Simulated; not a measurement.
# Ta4Mo3: a trial structure relaxed, part 2 of 2

Where does this trial cell of Ta4Mo3 go when cell and atoms are let free?

DFT PBE, scalar-relativistic, plane waves, PAW. Earlier steps stand in the parts before.

**4. Spin check on a coarse mesh**

The input, input.yaml:

```yaml
crystal:
  lattice:
    - [5.2513636992, 0.0, 0.0]
    - [0.0, 5.2513636992, 0.0]
    - [0.0, 0.0, 5.2513636992]
  atoms:
    - { symbol: Ta, position: [0.5, 0.0, 0.0] }
    - { symbol: Ta, position: [0.0, 0.5, 0.0] }
    - { symbol: Ta, position: [0.0, 0.0, 0.5] }
    - { symbol: Ta, position: [0.0, 0.0, 0.0] }
    - { symbol: Mo, position: [0.0, 0.5, 0.5], spin: 1.0 }
    - { symbol: Mo, position: [0.5, 0.0, 0.5], spin: 1.0 }
    - { symbol: Mo, position: [0.5, 0.5, 0.0], spin: 1.0 }
basis:
  ecutwfc: 420
kpoints:
  mp_grid: { grid: [4, 4, 4] }
hamiltonian:
  xc: pbe
scf:
  occupations: { method: gaussian, width: 0.1 }
  lower_state_search: "off"
output:
  forces: true
  stress: true
  eigenvalues: true
  populations: true
magnetization:
  spin_polarized: true
```

Run with:

```sh
$ dft run input.yaml --threads 1 --pin off --max-ram 2560MiB --backend cpu --events-out ev --progress --plain --runs-dir out
```

Log (excerpt; [...] marks lines left out):

```text
[...]
SCF converged after 22 iterations
Magnetization: -0.0006 μB (46.9997 up, 47.0003 down)
Absolute magnetization: 0.0007 μB (∫|ρ↑−ρ↓|, with the PAW one-centre terms)
Spin contamination: 0.0000 ħ² per cell (⟨S²⟩ above its minimum at these occupations)
Per-site moments (μB) at R_I (Å): [(4.797473457330851e-6, 1.08309376296), (4.797473457268605e-6, 1.08309376296), (4.7974734573398575e-6, 1.08309376296), (1.532932699266136e-5, 1.08309376296), (-0.00016766782457493481, 1.08309376296), (-0.00016766782457494308, 1.08309376296), [...]
Free energy (F): -54586.928511 eV
[...]
E sigma→0 (E₀):  -54586.902397 eV
Entropy (-TS):   -0.052228 eV (-7.461 meV/atom)
Fermi energy:    15.385806 eV
[...]
--- Forces (eV/Å), atoms counted from 1 ---
  atom   1  Ta    -0.00000000    -0.00000000    -0.00000000
  atom   2  Ta     0.00000000    -0.00000000     0.00000000
  atom   3  Ta     0.00000000    -0.00000000     0.00000000
  atom   4  Ta    -0.00000000    -0.00000000     0.00000000
  atom   5  Mo     0.00000000    -0.00000000     0.00000000
  atom   6  Mo     0.00000000    -0.00000000     0.00000000
  atom   7  Mo     0.00000000    -0.00000000    -0.00000000
[...]
--- Stress (GPa, compression-positive) ---
       -0.169709      -0.000000       0.000000
        0.000000      -0.169709       0.000000
        0.000000       0.000000      -0.169709
  P = ⅓ Tr σ = -0.1697 GPa (-1.697 kbar)
--- Band table (eV; the first three rows and the last of 20) ---
[...]
--- Löwdin populations: 7 sites ---
  site symbol       q [e]    m [muB]
     0     Ta     12.7716     0.0000
     1     Ta     12.7716     0.0000
     2     Ta     12.7716     0.0000
     3     Ta     13.0099     0.0000
     4     Mo     14.0758    -0.0002
     5     Mo     14.0758    -0.0002
     6     Mo     14.0758    -0.0002
  spilling = 0.004765 (of n_electrons = 94.000000)
```

Wall time 20 s (1 thread of Intel Xeon Platinum 8488C (Sapphire Rapids), shared host); peak memory 0.52 GiB.

Site by site:

| atom | Löwdin electrons |
| --- | --- |
| Ta1 | 12.77 |
| Ta2 | 12.77 |
| Ta3 | 12.77 |
| Ta4 | 13.01 |
| Mo5 | 14.08 |
| Mo6 | 14.08 |
| Mo7 | 14.08 |

The Löwdin counts miss 0.45 of the 94 electrons, which the atomic orbitals do not span, so they are no charges.

The same cell is solved with trial moments on Mo. The largest site moment that stays is 0.00 μB and the cell's total 0.00 μB. The workflow keeps spin only above 0.25 μB on a site, so the next run goes without spin.

**5. Full relaxation**

The end of the coarse run is made exact in the group found at a tolerance of 0.06 Å and reduced to its primitive cell.

The input, input.yaml:

```yaml
crystal:
  lattice:
    - [5.2513636992, 0.0, 0.0]
    - [0.0, 5.2513636992, 0.0]
    - [0.0, 0.0, 5.2513636992]
  atoms:
    - { symbol: Ta, position: [0.5, 0.0, 0.0] }
    - { symbol: Ta, position: [0.0, 0.5, 0.0] }
    - { symbol: Ta, position: [0.0, 0.0, 0.5] }
    - { symbol: Ta, position: [0.0, 0.0, 0.0] }
    - { symbol: Mo, position: [0.0, 0.5, 0.5] }
    - { symbol: Mo, position: [0.5, 0.0, 0.5] }
    - { symbol: Mo, position: [0.5, 0.5, 0.0] }
basis:
  ecutwfc: 420
kpoints:
  mp_grid: { grid: [8, 8, 8] }
hamiltonian:
  xc: pbe
scf:
  occupations: { method: gaussian, width: 0.1 }
output:
  forces: true
  stress: true
  eigenvalues: true
relax:
  adjacent_minimum: "off"
  f_tol: 0.01
  max_steps: 80
  cell: { stress_tol: 0.05 }
```

Run with:

```sh
$ dft run input.yaml --threads 1 --pin off --max-ram 2560MiB --backend cpu --events-out ev --progress --plain --runs-dir out
```

Log (excerpt; [...] marks lines left out):

```text
Warning: RAYON_NUM_THREADS=1 ignored (pool sized by the plan → 1); use --threads N
[...]
Pseudopotentials: kind: paw
Pseudopotential: Ta, paw, valence charge 13, recommended cutoff 420 eV (normal), Ta.paw
Pseudopotential: Mo, paw, valence charge 14, recommended cutoff 420 eV (normal), Mo.paw
Functional definition: PBE
[...]
Crystal: 7 atoms, lattice volume = 144.816 Å³
Basis set: ecut = 420 eV, 2897 PW (Γ), exchange–correlation on 72×72×72 points (8 copies of the dense FFT grid, shifted against one another)
Bands: 57, of which v1, the nominal top of the filled ones, is band 47 counted from 1 (46 counted from 0)
Symmetry: 48 space group operations
Space group: Pm-3m (ITA 221), of the structure as read, at distance tolerance 5.3e-5 Å
k-points: 35 of 512
[...]
SCF iter   1: F=—  HF=-54586.953349 eV  |F-HF|=—  |Δ(HF+E_count)|=         —  Δρ=9.40e-3  dr2=2.99e-1  ethr=1.77e-3  ⟨swp⟩=5.1  Hψ=7631  notcnv=0
[...]
  F+E_penalty+E_count = -54586.90592408 eV   max|allowed force component| = 9.421e-29 eV/Å   (the final SCF, on the basis selected at the relaxed cell)
  cell:  # Å, volume = 145.5310 Å³
    - [5.259992675767446, 1.0271626370065257e-33, 0.0]
    - [1.0271626370065257e-33, 5.259992675767446, 1.6049416203226965e-35]
    - [2.5679065925163143e-34, 0.0, 5.259992675767446]
  atoms:
    - { symbol: Ta, position: [0.49999999999999994, -1.4137856210503678e-46, -1.0165511607790147e-46] }
    - { symbol: Ta, position: [-5.336976573112096e-46, 0.49999999999999994, -7.941819650009074e-47] }
    - { symbol: Ta, position: [-5.114549093938224e-46, -1.4136414579583174e-46, 0.49999999999999994] }
    - { symbol: Ta, position: [-2.57949857047675e-45, -4.129739090664748e-47, -2.1284039928810622e-46] }
    - { symbol: Mo, position: [2.223633328208303e-46, 0.49999999999999994, 0.49999999999999994] }
    - { symbol: Mo, position: [0.49999999999999994, 3.812003940121893e-46, 0.49999999999999994] }
    - { symbol: Mo, position: [0.49999999999999994, 0.49999999999999994, 4.5427110842139985e-46] }
```

Run time: 52 s. Hardware: 1 thread of Intel Xeon Platinum 8488C (Sapphire Rapids), shared host; peak memory 0.59 GiB.

Step by step:

```
step  energy from step 1 (eV/cell)  largest force component (eV/Å)  pressure (GPa)  volume (Å³)
   1                        0.0000                          0.0000            0.69       144.82
   2                        0.0019                          0.0000           -0.95       146.52
   3                       -0.0013                          0.0000           -0.01       145.53
   4                       -0.0015                          0.0000           -0.01       145.53
```

Step 1 is the start. Step 4 repeats the geometry before it on a plane-wave basis chosen anew for that cell, so its energy need not be comparable with the rows above. Step 2 was tried and not accepted.

|  | before | after | change |
| --- | --- | --- | --- |
| a (Å) | 5.251 | 5.260 | +0.2 % |
| b (Å) | 5.251 | 5.260 | +0.2 % |
| c (Å) | 5.251 | 5.260 | +0.2 % |
| volume (Å³/atom) | 20.69 | 20.79 | +0.5 % |
| shortest distance (Å) | 2.626 | 2.630 | +0.2 % |
| space group (0.01 Å) | Pm-3m | Pm-3m | same |

Forces and stress were held to the start's 48 operations: a distortion of lower symmetry was not tested.

**6. Outcome**

This closing draws on all 2 parts. Changes of volume or cell count from the first structure of part 1.

| quantity | value |
| --- | --- |
| symmetry at the end (tolerance 0.05 Å) | space group Pm-3m (No. 221) |
| conventional cell | a = 5.260 Å, b = 5.260 Å, c = 5.260 Å, α = 90.00°, β = 90.00°, γ = 90.00° |
| volume | 20.79 Å³/atom |
| energy over the elements | +1.46 eV/atom |
| gap on the mesh | none (metal) |

In words: The space group Pm-3m (No. 221) is kept, and the volume per atom shrinks by 1.7 % from the first guess. With a positive formation energy it can't be a ground state. No finished test with a distortion of lower symmetry is shown, so the end may be a saddle point. The runs treat Ta without spin-orbit coupling. Other magnetic orders were not searched.
